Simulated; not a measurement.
**C₆H₁₅N: energies up the ladder**

An exercise on one series of results from a longer session: the logs are not shown, and one member is left open.

Program: an electronic-structure code. Level of theory: the levels named in each step. These are calculated values, not measurements.

## Starting point

Bond lengths (14 of 21 bonds, heavy atoms first): C1–C2 1.527 Å, C2–N3 1.454 Å, N3–C4 1.453 Å, C4–C5 1.524 Å, N3–C6 1.450 Å, C6–C7 1.534 Å, C1–H8 1.087 Å, C1–H9 1.087 Å, C1–H10 1.088 Å, C2–H11 1.103 Å, C2–H12 1.093 Å, C4–H13 1.092 Å, C4–H14 1.105 Å, C5–H15 1.087 Å. Angles (14 of 39 angles, heavy atoms first): C1–C2–N3 111.4°, C2–N3–C4 112.2°, C2–N3–C6 113.7°, C4–N3–C6 115.0°, N3–C4–C5 112.7°, N3–C6–C7 116.4°, C1–C2–H11 109.4°, C1–C2–H12 108.2°, N3–C2–H11 111.9°, N3–C2–H12 108.1°, C2–C1–H8 111.5°, C2–C1–H9 109.6°, C2–C1–H10 109.9°, N3–C4–H13 106.7°.

As a file:

```xyz
22

C    -0.6598   -2.3539    0.9195
C    -1.0264   -0.9021    0.6176
N     0.1487   -0.1202    0.2677
C     0.5225   -0.2862   -1.1267
C     1.9210    0.2404   -1.4286
C     0.0913    1.2541    0.7272
C    -0.9741    2.1473    0.0779
H    -0.3118   -2.8698    0.0285
H     0.1298   -2.3834    1.6654
H    -1.5290   -2.8826    1.3038
H    -1.7913   -0.8751   -0.1771
H    -1.4666   -0.4674    1.5182
H     0.5103   -1.3594   -1.3298
H    -0.2049    0.1855   -1.8115
H     2.6243   -0.1328   -0.6891
H     1.9489    1.3268   -1.4230
H     2.2345   -0.1002   -2.4126
H     1.0761    1.6988    0.5719
H    -0.0825    1.2223    1.8071
H    -0.9662    3.1261    0.5510
H    -0.7787    2.2799   -0.9834
H    -1.9645    1.7140    0.1977
```

The first run:

The input, input.yaml:

```yaml
crystal:
  periodic: [false, false, false]
  atoms:
    - { symbol: C, position_ang: [-0.65982, -2.35387, 0.91953] }
    - { symbol: C, position_ang: [-1.02636, -0.9021, 0.61762] }
    - { symbol: "N", position_ang: [0.14872, -0.12025, 0.26775] }
    - { symbol: C, position_ang: [0.52254, -0.28617, -1.12666] }
    - { symbol: C, position_ang: [1.92099, 0.24039, -1.4286] }
    - { symbol: C, position_ang: [0.09131, 1.25413, 0.72718] }
    - { symbol: C, position_ang: [-0.97411, 2.14735, 0.07792] }
    - { symbol: H, position_ang: [-0.31176, -2.86976, 0.02853] }
    - { symbol: H, position_ang: [0.12979, -2.38341, 1.66543] }
    - { symbol: H, position_ang: [-1.52902, -2.8826, 1.30384] }
    - { symbol: H, position_ang: [-1.79132, -0.87507, -0.17705] }
    - { symbol: H, position_ang: [-1.46664, -0.46744, 1.51818] }
    - { symbol: H, position_ang: [0.51029, -1.35936, -1.32976] }
    - { symbol: H, position_ang: [-0.20494, 0.18552, -1.81149] }
    - { symbol: H, position_ang: [2.62426, -0.13284, -0.68905] }
    - { symbol: H, position_ang: [1.94892, 1.32676, -1.42299] }
    - { symbol: H, position_ang: [2.23447, -0.10016, -2.41258] }
    - { symbol: H, position_ang: [1.07609, 1.69883, 0.5719] }
    - { symbol: H, position_ang: [-0.08252, 1.22226, 1.80714] }
    - { symbol: H, position_ang: [-0.96624, 3.12613, 0.551] }
    - { symbol: H, position_ang: [-0.77868, 2.27986, -0.98338] }
    - { symbol: H, position_ang: [-1.96453, 1.71397, 0.19771] }
basis:
  gaussian: { orbitals: def2-SVP }
hamiltonian:
  xc: pbe
  dispersion: d4
relax:
  f_tol: 0.03
  max_steps: 200
```

Command:

```
dft run input.yaml --threads 8 --pin off --max-ram 22528MiB --backend cpu --events-out ev --progress --plain --runs-dir out
```

Among the steps run: A rough first relaxation, PBE-D4/def2-SVP; Relaxation, PBE0-D4/def2-TZVP; Relaxation, PBE0-D4/def2-SVP; Frequencies, PBE0-D4/def2-SVP; Single point, PBE-D4/def2-TZVPP; Single point, r2SCAN-D4/def2-TZVPP; Single point, B3LYP-D4/def2-TZVPP; Single point, wB97M-V/def2-TZVPP; Single point, PBE0-D4/def2-TZVPP; Single point, LDA/def2-TZVPP; Single point, PBE0-D4/def2-SVP; Single point, PBE-D4/def2-SVP; The cation of multiplicity 2 at the same geometry, PBE0-D4/def2-TZVPP; The cation of multiplicity 2 at the same geometry, PBE-D4/def2-TZVPP; The cation of multiplicity 2 at the same geometry, r2SCAN-D4/def2-TZVPP; The cation of multiplicity 2 at the same geometry, B3LYP-D4/def2-TZVPP; The cation of multiplicity 2 at the same geometry, wB97M-V/def2-TZVPP.

One of the session's tables, all rows but one given; the rest of the session is left out.

It belongs to the step «Vertical ionisation energy». 

```
               level  vertical ionisation energy (eV)  from wB97M-V/def2-TZVPP (eV)
  PBE0-D4/def2-TZVPP                            7.811                        -0.137
   PBE-D4/def2-TZVPP                            7.737                        -0.211
r2SCAN-D4/def2-TZVPP                            7.674                        -0.274
 B3LYP-D4/def2-TZVPP                                ?                             ?
  wB97M-V/def2-TZVPP                            7.948                        +0.000
```

Q: Estimate the row for B3LYP-D4/def2-TZVPP from the others.

The run gave: vertical ionisation energy (eV): 7.921; from wB97M-V/def2-TZVPP (eV): -0.027. In the column «vertical ionisation energy (eV)» it lies between PBE0-D4/def2-TZVPP (7.811) and wB97M-V/def2-TZVPP (7.948).

Timing: 17 timed runs behind this (inputs of 22 atoms) took 2.2 s to 9.7 min of wall time each (median 18 s), on 8 threads of Intel Xeon at 2.5 GHz (Skylake/Cascade Lake). For example: PBE-D4/def2-SVP single point, 2.2 s; LDA/def2-TZVPP single point, 4.4 s; PBE0-D4/def2-TZVPP single point, 8.7 s; r2SCAN-D4/def2-TZVPP single point, 12 s; PBE0-D4/def2-SVP relaxation, 65 s; PBE0-D4/def2-SVP vibrational analysis, 9.7 min. This isn't a like-for-like benchmark. The hosts were shared, so the times are rough. The program was a development build.
